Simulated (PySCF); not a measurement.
# C3H6Se: NMR shifts, electronic excitations and K edges in gas and solvents, part 2 of 2

PySCF 2.14.0. Atoms count from 0. Earlier steps stand in the parts before.

**6. Ultraviolet spectrum: B3LYP/def2-SVPD in benzene**

The job: settings as JSON, then the geometry in Å.

```
{"job": {"kind": "uv", "xc": "B3LYP", "basis": "def2-SVPD", "solvent": "benzene", "nstates": 6, "ntriplets": 0}, "charge": 0, "multiplicity": 1}
C     -0.072387     0.746964    -0.019205
C     -1.229401    -0.201592     0.319546
Se     0.023283    -1.558336     1.025559
C      1.085677    -0.259021    -0.019011
H      0.063726     1.479008     0.790972
H     -0.195750     1.309268    -0.959887
H     -1.758395    -0.590246    -0.562454
H     -1.961363     0.163796     1.052149
H      1.319603    -0.667465    -1.012484
H      2.014133     0.064848     0.469678
```

Level: TDDFT B3LYP/def2-SVPD, vertical, IEF-PCM benzene (non-equilibrium linear response), core orbitals frozen in the response.

The program printed:

```text
coarse grid: 37704 points
cycle   1  E = -2519.1067065919  dE = -6.332e-01  |g| = 2.722e-01  |ddm| = 4.282e+00
cycle   2  E = -2519.1007646723  dE =  5.942e-03  |g| = 3.080e-01  |ddm| = 8.346e-01
cycle   3  E = -2519.1235955783  dE = -2.283e-02  |g| = 6.612e-02  |ddm| = 4.143e-01
cycle   4  E = -2519.1248441390  dE = -1.249e-03  |g| = 1.584e-02  |ddm| = 1.199e-01
cycle   5  E = -2519.1249077653  dE = -6.363e-05  |g| = 6.471e-03  |ddm| = 3.000e-02
cycle   6  E = -2519.1249159839  dE = -8.219e-06  |g| = 4.545e-04  |ddm| = 8.002e-03
final grid: 78936 points
cycle   7  E = -2519.1248632756  dE = -1.388e-08  |g| = 5.805e-04  |ddm| = 6.286e-03
cycle   8  E = -2519.1248631510  dE =  1.246e-07  |g| = 9.162e-04  |ddm| = 2.026e-03
cycle   9  E = -2519.1248633750  dE = -2.240e-07  |g| = 8.140e-05  |ddm| = 1.152e-03
cycle  10  E = -2519.1248633767  dE = -1.683e-09  |g| = 1.744e-05  |ddm| = 1.564e-04
cycle  11  E = -2519.1248633768  dE = -6.503e-11  |g| = 1.464e-06  |ddm| = 2.187e-05
converged SCF energy = -2519.1248633768

Static polarisability (au): isotropic 73.911, principal 63.963 72.734 85.038

Singlet excitations
state   eV       nm        f      main configurations
  1   3.8016    326.1   0.00007   H->L 0.99
  2   5.1739    239.6   0.03893   H->L+1 0.89, H->L+2 0.11
  3   5.4685    226.7   0.03577   H->L+2 0.88, H->L+1 0.11
  4   5.9033    210.0   0.06016   H->L+3 0.99
  5   6.0946    203.4   0.05621   H-1->L 0.98
  6   6.4905    191.0   0.00001   H->L+4 0.99
```

Run time: 7.8 s. Hardware: 1 thread of Intel Xeon 6975P-C, shared host; peak memory 0.81 GiB.

Key values: HOMO -5.87 eV, LUMO -0.79 eV; lowest singlet 3.80 eV.

**7. Ultraviolet spectrum: B3LYP/def2-SVPD in water**

Same as in step 6 but for these lines:

```diff
@@ -1,2 +1,2 @@
-{"job": {"kind": "uv", "xc": "B3LYP", "basis": "def2-SVPD", "solvent": "benzene", "nstates": 6, "ntriplets": 0}, "charge": 0, "multiplicity": 1}
+{"job": {"kind": "uv", "xc": "B3LYP", "basis": "def2-SVPD", "solvent": "water", "nstates": 6, "ntriplets": 0}, "charge": 0, "multiplicity": 1}
 C     -0.072387     0.746964    -0.019205
```

Level: TDDFT B3LYP/def2-SVPD, vertical, IEF-PCM water (non-equilibrium linear response), core orbitals frozen in the response.

The program printed:

```text
coarse grid: 37704 points
cycle   1  E = -2519.1094123366  dE = -6.358e-01  |g| = 2.705e-01  |ddm| = 4.280e+00
cycle   2  E = -2519.1036018969  dE =  5.810e-03  |g| = 3.051e-01  |ddm| = 8.689e-01
cycle   3  E = -2519.1262631326  dE = -2.266e-02  |g| = 5.966e-02  |ddm| = 4.085e-01
cycle   4  E = -2519.1272505804  dE = -9.874e-04  |g| = 1.451e-02  |ddm| = 1.087e-01
cycle   5  E = -2519.1273012495  dE = -5.067e-05  |g| = 5.895e-03  |ddm| = 2.734e-02
cycle   6  E = -2519.1273083947  dE = -7.145e-06  |g| = 3.296e-04  |ddm| = 7.321e-03
final grid: 78936 points
cycle   7  E = -2519.1272556555  dE = -3.673e-08  |g| = 4.153e-04  |ddm| = 6.062e-03
cycle   8  E = -2519.1272555996  dE =  5.589e-08  |g| = 6.429e-04  |ddm| = 1.440e-03
cycle   9  E = -2519.1272557044  dE = -1.048e-07  |g| = 4.776e-05  |ddm| = 7.933e-04
cycle  10  E = -2519.1272557050  dE = -6.057e-10  |g| = 1.221e-05  |ddm| = 1.048e-04
converged SCF energy = -2519.1272557050

Static polarisability (au): isotropic 91.314, principal 81.764 88.034 104.146

Singlet excitations
state   eV       nm        f      main configurations
  1   3.8951    318.3   0.00008   H->L 0.99
  2   5.2011    238.4   0.04574   H->L+1 0.97
  3   5.6513    219.4   0.03841   H->L+2 0.97
  4   6.0111    206.3   0.06051   H->L+3 0.99
  5   6.0885    203.6   0.05059   H-1->L 0.97
  6   6.6151    187.4   0.00003   H->L+4 0.99
```

Wall time 7.6 s (1 thread of Intel Xeon 6975P-C, shared host); peak memory 0.81 GiB.

This run: HOMO -5.96 eV, LUMO -0.79 eV; lowest singlet 3.90 eV.

**8. Core excitations: BHandHLYP/def2-SVPD+aug-pcX-1+pcseg-1**

Same as in step 7 but for these lines:

```diff
@@ -1,2 +1,2 @@
-{"job": {"kind": "uv", "xc": "B3LYP", "basis": "def2-SVPD", "solvent": "water", "nstates": 6, "ntriplets": 0}, "charge": 0, "multiplicity": 1}
+{"job": {"kind": "xas", "xc": "BHandHLYP", "basis": {"default": "aug-pcX-1", "H": "pcseg-1", "Se": "def2-SVPD"}}, "charge": 0, "multiplicity": 1}
 C     -0.072387     0.746964    -0.019205
```

With the program's defaults for keys left out, this is: core-valence-separated TDA BHandHLYP/aug-pcX-1 H:pcseg-1 Se:def2-SVPD, K edges, non-relativistic, gas phase.

The program printed:

```text
coarse grid: 37704 points
cycle   1  E = -2519.0367563648  dE = -4.972e-01  |g| = 2.054e-01  |ddm| = 3.631e+00
cycle   2  E = -2519.0488842565  dE = -1.213e-02  |g| = 9.347e-02  |ddm| = 5.080e-01
cycle   3  E = -2519.0509410966  dE = -2.057e-03  |g| = 5.613e-02  |ddm| = 2.165e-01
cycle   4  E = -2519.0516936197  dE = -7.525e-04  |g| = 1.245e-02  |ddm| = 7.655e-02
cycle   5  E = -2519.0517221917  dE = -2.857e-05  |g| = 3.071e-03  |ddm| = 1.979e-02
cycle   6  E = -2519.0517246460  dE = -2.454e-06  |g| = 9.041e-04  |ddm| = 5.062e-03
final grid: 78936 points
cycle   7  E = -2519.0516902584  dE = -3.554e-08  |g| = 9.065e-04  |ddm| = 3.166e-03
cycle   8  E = -2519.0516901844  dE =  7.398e-08  |g| = 1.077e-03  |ddm| = 2.530e-03
cycle   9  E = -2519.0516904892  dE = -3.048e-07  |g| = 5.958e-05  |ddm| = 1.373e-03
cycle  10  E = -2519.0516904899  dE = -6.212e-10  |g| = 1.558e-05  |ddm| = 8.638e-05
converged SCF energy = -2519.0516904899

C K edge
   eV          f      from atoms
  284.109   0.01517   C1 C3
  284.114   0.08452   C3 C1
  285.328   0.00954   C0
  285.876   0.01090   C0
  286.251   0.02511   C0
  286.372   0.01901   C3 C1
  286.374   0.00821   C1 C3
  286.467   0.00905   C3 C1
  286.468   0.01617   C1 C3
  286.729   0.01112   C0
  286.798   0.00739   C1 C3
  286.801   0.04518   C3 C1
  287.426   0.00311   C0
  287.703   0.00050   C0
  287.955   0.00307   C3
  287.956   0.00357   C1
```

Wall time 5.2 s (1 thread of Intel Xeon 6975P-C, shared host); peak memory 0.71 GiB.

**9. Side by side: NMR shifts**

Shifts (ppm), means over like atoms, with basis size and wall time:

| run | C0 | C1 | H6 | H4 | Se2 | functions | time |
| --- | --- | --- | --- | --- | --- | --- | --- |
| PBE0/pcSseg-1 in benzene | 32.3 | 27.1 | 3.07 | 2.85 | 307 | 122 | 6.8 s |
| PBE0/pcSseg-1 in water | 33.1 | 28.3 | 3.17 | 2.90 | 293 | 122 | 5.8 s |

The continuum's effect on the ground state:

| solvent | ε | polarisation energy (Eh) | μ (D) |
| --- | --- | --- | --- |
| benzene | 2.27 | -0.0021 | 2.13 |
| water | 78.36 | -0.0053 | 2.56 |

**10. Run by run: electronic excitations**

Excitations and ground-state properties, with basis size and wall time:

| run | lowest singlet (eV) | brightest (eV) | f | gap (eV) | α (Å³) | μ (D) | functions | time |
| --- | --- | --- | --- | --- | --- | --- | --- | --- |
| B3LYP/def2-SVPD | 3.76 | 5.85 | 0.040 | 5.02 | 9.39 | 1.82 | 149 | 9 s |
| B3LYP/def2-SVPD in benzene | 3.80 | 5.90 | 0.060 | 5.08 | 10.95 | 2.17 | 149 | 7.8 s |
| B3LYP/def2-SVPD in water | 3.90 | 6.01 | 0.061 | 5.17 | 13.53 | 2.66 | 149 | 7.6 s |

The continuum's effect on the ground state:

| solvent | ε | polarisation energy (Eh) | μ (D) |
| --- | --- | --- | --- |
| benzene | 2.27 | -0.0020 | 2.17 |
| water | 78.36 | -0.0052 | 2.66 |

**11. Summary of results**

This closing draws on all 2 parts.

```
                                                                        quantity                                                  value
                                                                     point group                                                     Cs
                                            rotational constants (main isotopes)                                   9.75, 4.23, 3.17 GHz
¹³C shifts against TMS (PBE0/pcSseg-1, benzene, means over atoms taken as alike)                                         32.3, 27.1 ppm
 ¹H shifts against TMS (PBE0/pcSseg-1, benzene, means over atoms taken as alike)                                         3.07, 2.85 ppm
                              ⁷⁷Se shifts against Me2Se (PBE0/pcSseg-1, benzene)                                                307 ppm
                                                lowest singlet (B3LYP/def2-SVPD)                            3.76 eV (329 nm), f = 0.000
                                        brightest single state of those computed                            state 4, 5.85 eV, f = 0.040
                                                                        C K edge  first line 284.11 eV, strongest 284.11 eV (f = 0.085)
                                                       range of the shift of Se2                                         293 to 307 ppm
                                                     range of the lowest singlet                                        3.76 to 3.90 eV
```

**Reading.** The start of the PBE0/def2-SVP relaxation was shaken at random by about 0.01 Å, so part of the energy gained, and of the first lengths quoted, undoes that. The first singlet state (HOMO→LUMO 0.99) lies at 3.76 eV and is dark; of the 6 states computed, the strongest absorption comes from state 4 at 5.85 eV. At B3LYP/def2-SVPD, states above −ε(HOMO) (5.84 eV) lie where TDDFT describes them poorly and they hang on the basis; the brightest is among them. At the C edge the strongest single line lifts a 1s electron of C3 and C1 into several orbitals, led by LUMO (weight 0.48), 0.0 eV above the first line. Absolute edge energies from this method are off by several eV; spacings are better. Each shift counts from a reference computed in the same medium, and that reference moves with the solvent too, so shifts and shieldings show the solvent's effect differently. The continuum holds electrostatics alone: no hydrogen bonds to the solvent, and the gas-phase geometry is kept. The lowest singlet runs from 3.76 eV (B3LYP/def2-SVPD) to 3.90 eV (B3LYP/def2-SVPD in water), while the orbital gap spans 5.02 to 5.17 eV. The lowest state need not be the same one in every run. Spin-orbit coupling is left out, which matters for shieldings and couplings at and beside the heavy atoms.
